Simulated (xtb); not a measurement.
**C2H3ClNSi (SMILES N#C[SiH]CCl) at GFN0-xTB**

Aim: the energy change on altering one bond length of C2H3ClNSi at GFN0-xTB, from 2 runs. 

The results are computed with xtb 6.7.1.

19 further runs of the same task are left out: 19 set aside as unsound or not needed.

## (1) The system as given

C2H3ClNSi has 8 atoms, charge 0, and is taken as a doublet. As SMILES, `N#C[SiH]CCl`. The shape is that of a GFN2-xTB optimisation. This is one conformer, not always the lowest.

Bond lengths: N1–C2 1.154 Å, C2–Si3 1.832 Å, Si3–C4 1.904 Å, C4–Cl5 1.795 Å, Si3–H6 1.449 Å, C4–H7 1.088 Å, C4–H8 1.090 Å. Angles: N1–C2–Si3 173.8°, C2–Si3–C4 111.8°, Si3–C4–Cl5 107.9°, C2–Si3–H6 116.3°, C4–Si3–H6 115.9°, Si3–C4–H7 113.8°, Si3–C4–H8 112.5°, Cl5–C4–H7 107.2°, Cl5–C4–H8 106.7°, H7–C4–H8 108.5°.

## (2) Energy and forces at GFN0-xTB

The input, input.xyz:

```xyz
8

N      1.922990    -1.692910     1.779690
C      1.292430    -0.849120     1.309470
Si     0.463450     0.572620     0.504110
C     -0.639330     0.020170    -0.946490
Cl    -1.366650     1.489440    -1.676580
H     -0.106860     1.568220     1.389650
H     -0.098880    -0.497430    -1.735830
H     -1.467140    -0.610980    -0.624020
```

Started as:

```bash
xtb input.xyz --grad --uhf 1 --gfn0 --json > xtb.out 2> xtb.err
```

What it wrote:

```text
* xtb version 6.7.1
[...]
          :  # basis functions                  38          :
[...]
          :  # electrons                        27          :
[...]
 Zeroth order Hamiltonian       ...        0 min,  0.000 sec ( 12.863%)
[...]
         ::                     SUMMARY                     ::
         :::::::::::::::::::::::::::::::::::::::::::::::::::::
         :: total energy             -14.820977464642 Eh    ::
         :: gradient norm              0.052681468792 Eh/a0 ::
         :: HOMO-LUMO gap              1.058983991535 eV    ::
         ::.................................................::
         :: H0 energy                -14.883640826442 Eh    ::
         :: repulsion energy           0.173738282131 Eh    ::
         :: electrostat energy        -0.097976504358 Eh    ::
         :: -> Gsolv                   0.000000000000 Eh    ::
         ::    -> Gsasa                0.000000000000 Eh    ::
         ::    -> Gshift               0.000000000000 Eh    ::
         :: dispersion energy         -0.002235010703 Eh    ::
         :: short-range corr.         -0.010863405270 Eh    ::
         :: add. restraining           0.000000000000 Eh    ::
         :: total charge              -0.000000000000 e     ::
         :::::::::::::::::::::::::::::::::::::::::::::::::::::
[...]
        14        1.0000           -0.3246261              -8.8335 (HOMO)
        15                         -0.2857091              -7.7745 (LUMO)
[...]
     #   Z          covCN         q      C6AA      α(0)
     1   7 N        0.912    -0.548    34.194     8.464
     2   6 C        1.793     0.184    27.273     8.430
     3  14 Si       2.786     0.508   198.364    30.183
     4   6 C        3.610    -0.320    31.006     8.123
     5  17 Cl       0.994    -0.147   101.750    15.420
     6   1 H        0.922    -0.035     3.753     3.030
     7   1 H        0.925     0.180     1.204     1.716
     8   1 H        0.925     0.178     1.215     1.724
[...]
     #   Z sym  total        # sym  WBO       # sym  WBO       # sym  WBO
 ---------------------------------------------------------------------------
     1   7 N    2.888 --     2 C    2.672     3 Si   0.204
     2   6 C    3.733 --     1 N    2.672     3 Si   1.004
     3  14 Si   3.181 --     2 C    1.004     4 C    0.942     6 H    0.906
                             1 N    0.204
     4   6 C    3.873 --     5 Cl   0.969     7 H    0.952     8 H    0.948
                             3 Si   0.942
     5  17 Cl   1.067 --     4 C    0.969
     6   1 H    0.965 --     3 Si   0.906
     7   1 H    0.997 --     4 C    0.952
     8   1 H    0.994 --     4 C    0.948
 ---------------------------------------------------------------------------
[...]
          | TOTAL ENERGY              -14.820977464642 Eh   |
          | GRADIENT NORM               0.052681468792 Eh/α |
          | HOMO-LUMO GAP               1.058983991535 eV   |
           -------------------------------------------------
[...]
```

Standard error:

```text
normal termination of xtb
```

It took 0.043 s on 1 thread of Intel Xeon Platinum 8488C (Sapphire Rapids), shared host.

## (3) The distorted shape at the same level

The input, detailed.inp:

```
$chrg 0
$spin 1
$end
```

The input, geom.xyz:

```xyz
8

N      1.65278    -1.43412     2.17434
C      1.02222    -0.59033     1.70412
Si     0.19324     0.83141     0.89876
C     -0.90954     0.27896    -0.55184
Cl    -1.63686     1.74823    -1.28193
H     -0.37707     1.82701     1.78430
H     -0.09888    -0.49743    -1.73583
H     -1.73735    -0.35219    -0.22937
```

Started as:

```bash
xtb --gfn 0 --grad --json -I detailed.inp -- geom.xyz > geom.out
```

What it wrote, cut to the lines that bear on the results:

```text
* xtb version 6.7.1
[...]
          :  # basis functions                  38          :
[...]
          :  # electrons                        27          :
[...]
 Zeroth order Hamiltonian       ...        0 min,  0.000 sec ( 12.170%)
[...]
         ::                     SUMMARY                     ::
         :::::::::::::::::::::::::::::::::::::::::::::::::::::
         :: total energy             -14.763007244498 Eh    ::
         :: gradient norm              0.090910173978 Eh/a0 ::
         :: HOMO-LUMO gap              1.022794988503 eV    ::
         ::.................................................::
         :: H0 energy                -14.805705475168 Eh    ::
         :: repulsion energy           0.154639438535 Eh    ::
         :: electrostat energy        -0.098592968892 Eh    ::
         :: -> Gsolv                   0.000000000000 Eh    ::
         ::    -> Gsasa                0.000000000000 Eh    ::
         ::    -> Gshift               0.000000000000 Eh    ::
         :: dispersion energy         -0.002484833704 Eh    ::
         :: short-range corr.         -0.010863405270 Eh    ::
         :: add. restraining           0.000000000000 Eh    ::
         :: total charge               0.000000000000 e     ::
         :::::::::::::::::::::::::::::::::::::::::::::::::::::
[...]
        14        1.0000           -0.3250567              -8.8452 (HOMO)
        15                         -0.2874697              -7.8224 (LUMO)
[...]
          | TOTAL ENERGY              -14.763007244498 Eh   |
          | GRADIENT NORM               0.090910173978 Eh/α |
          | HOMO-LUMO GAP               1.022794988503 eV   |
           -------------------------------------------------
[...]
```

Standard error:

```text
normal termination of xtb
```

Run time: 0.043 s. Hardware: 1 thread of Intel Xeon Platinum 8488C (Sapphire Rapids), shared host.

## (4) Outcome

Level: GFN0-xTB.

| quantity | value |
| --- | --- |
| first shape: total energy | -14.82098 Eh |
| first shape: dipole moment | 5.32 D |
| first shape: HOMO energy (partly filled) | -8.83 eV |
| first shape: LUMO energy | -7.77 eV |
| first shape: dispersion energy | -5.87 kJ/mol |
| first shape: largest force on an atom | 1.930 eV/Å |
| first shape: mean polarisability (D4 model) | 77.1 bohr³ |
| distorted shape: total energy | -14.76301 Eh |
| distorted shape: dipole moment | 6.20 D |
| distorted shape: HOMO energy (partly filled) | -8.85 eV |
| distorted shape: LUMO energy | -7.82 eV |
| distorted shape: dispersion energy | -6.52 kJ/mol |
| distorted shape: largest force on an atom | 3.284 eV/Å |
| distorted shape: mean polarisability (D4 model) | 80.9 bohr³ |
| energy change with the C4–H7 bond stretched from 1.088 to 1.631 Å | 1.577 eV |

**Reading.** With the C4–H7 bond stretched from 1.088 to 1.631 Å the energy rises by 1.58 eV (36 kcal/mol). The first shape isn't relaxed at this level, so the change isn't measured from a minimum. The largest force (first shape) is 1.93 eV/Å: the shape isn't a stationary point for this species at this level.
